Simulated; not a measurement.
# F3HSi: molecular dynamics, part 2 of 2

Aim: follow the molecule's vibrations and see whether its bonds hold. The start is relaxed first. Runs: 250 steps of 1 fs under a Langevin thermostat at 300 K; 250 steps of 0.5 fs at constant energy (fourth-order Milne integrator), with velocities drawn for 1500 K. SMILES of the start: F[SiH](F)F.

RKS PBE0/def2-SVP. The steps go on from the part before.

### Step 7. Run 2

250 steps of 0.5 fs at constant energy (fourth-order milne integrator), with velocities drawn for 1500 K, from the relaxed start.

Input file input.yaml:

```yaml
crystal:
  periodic: [false, false, false]
  atoms:
    - { symbol: Si, position_ang: [-0.010625, 0.01895, -0.007441] }
    - { symbol: F, position_ang: [0.009302, -0.01586, 1.590789] }
    - { symbol: F, position_ang: [1.502971, -0.015854, -0.521015] }
    - { symbol: H, position_ang: [-0.701664, 1.215961, -0.496204] }
    - { symbol: F, position_ang: [-0.737183, -1.309197, -0.521329] }
basis:
  gaussian: { orbitals: def2-SVP }
hamiltonian:
  xc: pbe0
md:
  timestep: 0.5
  n_steps: 250
  ensemble: nve_milne
  temperature: 1500.0
  initial_velocities: maxwell_boltzmann
  seed: 407675
```

Command:

```sh
$ dft run input.yaml --threads 1 --pin off --max-ram 2048MiB --backend cpu --events-out ev --progress --plain --runs-dir out
```

Log (excerpt; [...] marks lines left out):

```text
Warning: RAYON_NUM_THREADS=1 ignored (pool sized by the plan → 1); use --threads N
[...]
Functional definition: PBE0
[...]
633 factors; integrals over basis functions are off by at most 4.2e-4 eV
[...]
mean field -16029.29965472 eV, -589.0658972614 hartree, gradient 3.6e-5 eV, S^2 0.000000; 0 other end points of the search recorded, 0 dependent functions left out
[...]
reference -16029.29967275 eV, -589.0658979238 hartree; 21, 21 occupied and 44, 44 virtual orbitals, 633 factors
md step     0: t =     0.00 fs  T =  1500.0 K  F+E_penalty+E_count = -16029.29965472 eV  E_kin = 0.581670 eV  conserved = -16028.71798472 eV  (22 SCF iters)
[...]
md step    18: t =     9.00 fs  T =   212.7 K  F+E_penalty+E_count = -16028.80045484 eV  E_kin = 0.082466 eV  conserved = -16028.71798836 eV  (22 SCF iters)
[...]
md step    36: t =    18.00 fs  T =  1092.1 K  F+E_penalty+E_count = -16029.14148181 eV  E_kin = 0.423490 eV  conserved = -16028.71799147 eV  (23 SCF iters)
[...]
md step    54: t =    27.00 fs  T =   486.6 K  F+E_penalty+E_count = -16028.90670384 eV  E_kin = 0.188711 eV  conserved = -16028.71799238 eV  (27 SCF iters)
[...]
md step    72: t =    36.00 fs  T =   772.3 K  F+E_penalty+E_count = -16029.01746968 eV  E_kin = 0.299478 eV  conserved = -16028.71799151 eV  (28 SCF iters)
md step    73: t =    36.50 fs  T =   859.6 K  F+E_penalty+E_count = -16029.05131568 eV  E_kin = 0.333323 eV  conserved = -16028.71799268 eV  (27 SCF iters)
md step    74: t =    37.00 fs  T =   944.3 K  F+E_penalty+E_count = -16029.08419136 eV  E_kin = 0.366200 eV  conserved = -16028.71799133 eV  (27 SCF iters)
```

### Step 8. More of the same log: dynamics from the start

Output, continued (excerpt; [...] marks lines left out):

```text
md step    75: t =    37.50 fs  T =  1024.5 K  F+E_penalty+E_count = -16029.11527040 eV  E_kin = 0.397279 eV  conserved = -16028.71799092 eV  (23 SCF iters)
[...]
md step    99: t =    49.50 fs  T =   284.1 K  F+E_penalty+E_count = -16028.82815138 eV  E_kin = 0.110163 eV  conserved = -16028.71798827 eV  (21 SCF iters)
[...]
md step   123: t =    61.50 fs  T =  1300.1 K  F+E_penalty+E_count = -16029.22213226 eV  E_kin = 0.504140 eV  conserved = -16028.71799177 eV  (26 SCF iters)
[...]
md step   147: t =    73.50 fs  T =   336.7 K  F+E_penalty+E_count = -16028.84857073 eV  E_kin = 0.130578 eV  conserved = -16028.71799318 eV  (27 SCF iters)
[...]
md step   169: t =    84.50 fs  T =   897.8 K  F+E_penalty+E_count = -16029.06612218 eV  E_kin = 0.348132 eV  conserved = -16028.71799007 eV  (27 SCF iters)
md step   170: t =    85.00 fs  T =   808.1 K  F+E_penalty+E_count = -16029.03135957 eV  E_kin = 0.313370 eV  conserved = -16028.71798949 eV  (24 SCF iters)
```

### Step 9. More of the same log: dynamics from the start

Output, continued (excerpt; [...] marks lines left out):

```text
md step   171: t =    85.50 fs  T =   717.7 K  F+E_penalty+E_count = -16028.99628997 eV  E_kin = 0.278301 eV  conserved = -16028.71798854 eV  (28 SCF iters)
[...]
md step   191: t =    95.50 fs  T =   445.9 K  F+E_penalty+E_count = -16028.89090471 eV  E_kin = 0.172915 eV  conserved = -16028.71798968 eV  (24 SCF iters)
[...]
md step   211: t =   105.50 fs  T =  1071.2 K  F+E_penalty+E_count = -16029.13338852 eV  E_kin = 0.415397 eV  conserved = -16028.71799127 eV  (26 SCF iters)
[...]
md step   231: t =   115.50 fs  T =   887.0 K  F+E_penalty+E_count = -16029.06193675 eV  E_kin = 0.343945 eV  conserved = -16028.71799173 eV  (27 SCF iters)
[...]
md step   249: t =   124.50 fs  T =   929.2 K  F+E_penalty+E_count = -16029.07829982 eV  E_kin = 0.360311 eV  conserved = -16028.71798903 eV  (27 SCF iters)
[...]
md step   250: t =   125.00 fs  T =   849.0 K  F+E_penalty+E_count = -16029.04721675 eV  E_kin = 0.329226 eV  conserved = -16028.71799075 eV  (24 SCF iters)
Total energy: -16029.04723432 eV, -589.0566209826 hartree
Atom 0 at    -0.054577     0.020555    -0.013130 Å, force     2.410335    -0.832048    -0.249060 eV/Å
Atom 1 at     0.046344     0.001227     1.594251 Å, force    -0.177934    -0.109942    -0.437991 eV/Å
Atom 2 at     1.583820    -0.011808    -0.495696 Å, force    -3.126272     0.156528     0.555387 eV/Å
Atom 3 at    -0.863116     1.179782    -0.419130 Å, force     0.309645     0.003478    -0.192294 eV/Å
Atom 4 at    -0.781534    -1.330783    -0.545789 Å, force     0.584226     0.781984     0.323957 eV/Å
Dipole moment:    -0.254178     0.279444    -0.123751 e Å
```

Wall time 6.6 min (1 thread of Arm Neoverse V1, shared host); peak memory 0.11 GiB.

### Step 10. Frames and traces

The trajectory, every 18 steps (energies from step 0):

```
time (fs)  T (K)  potential energy change (meV/atom)  total energy change (meV/atom)
      0.0   1500                                 0.0                            0.00
      9.0    213                                99.8                            0.00
     18.0   1092                                31.6                            0.00
     27.0    487                                78.6                            0.00
     36.0    772                                56.4                            0.00
     45.0    859                                49.7                            0.00
     54.0    443                                82.0                            0.00
     63.0   1263                                18.4                            0.00
     72.0    221                                99.2                            0.00
     81.0   1276                                17.4                            0.00
     90.0    121                               106.9                            0.00
     99.0   1025                                36.8                            0.00
    108.0    595                                70.2                            0.00
    117.0   1180                                24.8                            0.00
    125.0    849                                50.5                            0.00
```

time (fs), T (K) and a bar:
```
      0.0       1500 ##############################
      5.5        727 #############
     11.0        157 #
     16.5        873 #################
     21.5       1222 ########################
     27.0        487 ########
     32.5        231 ###
     38.0       1098 #####################
     43.5       1076 #####################
     49.0        320 #####
     54.5        503 #########
     60.0       1241 ########################
     65.0       1101 #####################
     70.5        282 ####
     76.0        746 ##############
     81.5       1263 #########################
     87.0        463 ########
     92.5        101 
     98.0        865 ################
    103.5       1318 ##########################
    108.5        504 #########
    114.0        551 ##########
    119.5       1374 ###########################
    125.0        849 ################
```

Maxima of the velocity power spectrum (cm⁻¹, relative height; resolution about 530 cm⁻¹): 870 (100).

### Step 11. Frames from the trajectory

Extended XYZ, with forces in eV/Å:

```xyz
5
time_fs=15.5 T=693 dE=0.3129
Si   -0.046    0.038   -0.035    0.850   -2.157    1.386
F     0.072    0.003    1.598   -0.210   -0.060   -1.145
F     1.548   -0.019   -0.463   -1.957    0.396   -0.115
H    -1.004    1.097   -0.316    0.363    0.492   -0.539
F    -0.776   -1.346   -0.555    0.955    1.329    0.413
5
time_fs=31.0 T=114 dE=0.5374
Si   -0.039   -0.029   -0.004    0.006    2.207   -1.055
F     0.105    0.015    1.542   -0.800   -0.086    2.128
F     1.441    0.006   -0.429    3.195   -0.680   -1.017
H    -0.401    1.170   -0.735   -1.203    0.420    0.304
F    -0.744   -1.289   -0.557   -1.198   -1.861   -0.361
5
time_fs=47.0 T=555 dE=0.3664
Si   -0.033    0.031   -0.027    0.248   -1.909    1.486
F     0.053    0.015    1.628   -0.042   -0.156   -1.821
F     1.555   -0.018   -0.492   -2.086    0.344    0.157
H    -1.015    1.101   -0.308    0.691    0.171   -0.441
F    -0.783   -1.349   -0.569    1.190    1.550    0.620
5
time_fs=62.5 T=1285 dE=0.0836
Si   -0.012    0.001    0.019    1.068    1.789   -1.977
F    -0.013   -0.007    1.581    0.105   -0.145    1.459
F     1.515   -0.020   -0.549   -0.865   -0.087    0.529
H    -0.670    1.254   -0.490    0.209   -0.622    0.257
F    -0.727   -1.289   -0.522   -0.517   -0.935   -0.268
5
time_fs=78.0 T=1066 dE=0.1682
Si    0.034    0.036    0.004   -2.315    0.517    0.366
F    -0.062   -0.041    1.614    0.324    0.270   -0.636
F     1.466   -0.035   -0.582    2.267   -0.228   -0.295
H    -0.510    1.307   -0.602   -0.096   -0.659    0.615
F    -0.705   -1.295   -0.494   -0.179    0.101   -0.050
5
time_fs=94.0 T=233 dE=0.4915
Si   -0.021    0.070    0.007    1.677   -1.315   -0.379
F    -0.071   -0.049    1.612    0.649    0.141   -0.262
F     1.587   -0.062   -0.616   -3.367    0.782    1.369
H    -0.935    1.229   -0.232    0.822   -0.172   -0.532
F    -0.713   -1.306   -0.482    0.219    0.564   -0.196
5
time_fs=109.5 T=353 dE=0.4448
Si    0.029    0.013   -0.007   -3.928    1.413    0.706
F    -0.013   -0.034    1.577   -0.046    0.217    0.523
F     1.430   -0.019   -0.522    5.484   -0.610   -1.435
H    -0.403    1.248   -0.694   -0.755   -0.072    0.561
F    -0.716   -1.280   -0.497   -0.755   -0.948   -0.355
5
time_fs=125.0 T=849 dE=0.2524
Si   -0.055    0.021   -0.013    2.410   -0.832   -0.249
F     0.046    0.001    1.594   -0.178   -0.110   -0.438
F     1.584   -0.012   -0.496   -3.126    0.157    0.555
H    -0.863    1.180   -0.419    0.310    0.004   -0.192
F    -0.781   -1.331   -0.546    0.584    0.782    0.324
```

On run 2: The temperature starts at 1500 K and averages 789 K in the second half, where it ranges from 73 to 1374 K. About half is expected from a start at a minimum: kinetic energy passes into potential energy until both shares match. The total energy strays from its start by at most 0.00 meV/atom, under 0.1 % of the mean kinetic energy, so a step of 0.5 fs is short enough over this time. The bonding pattern survives the run.

### Step 12. Results

This closing draws on all 2 parts.

| quantity | value |
| --- | --- |
| relaxation of the start | 3 moves, 0.017 eV lower |
| run 1: length | 250 steps of 1 fs |
| run 1: temperature, first and last step | 240 and 147 K |
| run 1: temperature, second half | mean 225 K, from 94 to 360 K |
| run 1: potential energy, second half | +15 meV/atom from this run's first step |
| run 1: bonds formed or broken | 0 |
| run 2: length | 250 steps of 0.5 fs |
| run 2: temperature, first and last step | 1500 and 849 K |
| run 2: temperature, second half | mean 789 K, from 73 to 1374 K |
| run 2: potential energy, second half | +55 meV/atom from this run's first step |
| run 2: largest change of the total energy | 0.00 meV/atom |
| run 2: bonds formed or broken | 0 |

Mean temperatures of the second halves: 225 K, 789 K. No bond formed or broke in any run. A run of 125 fs with 5 atoms shows the motion but fixes no equilibrium value. The nuclei move classically, without zero-point motion, which matters most for hydrogen.
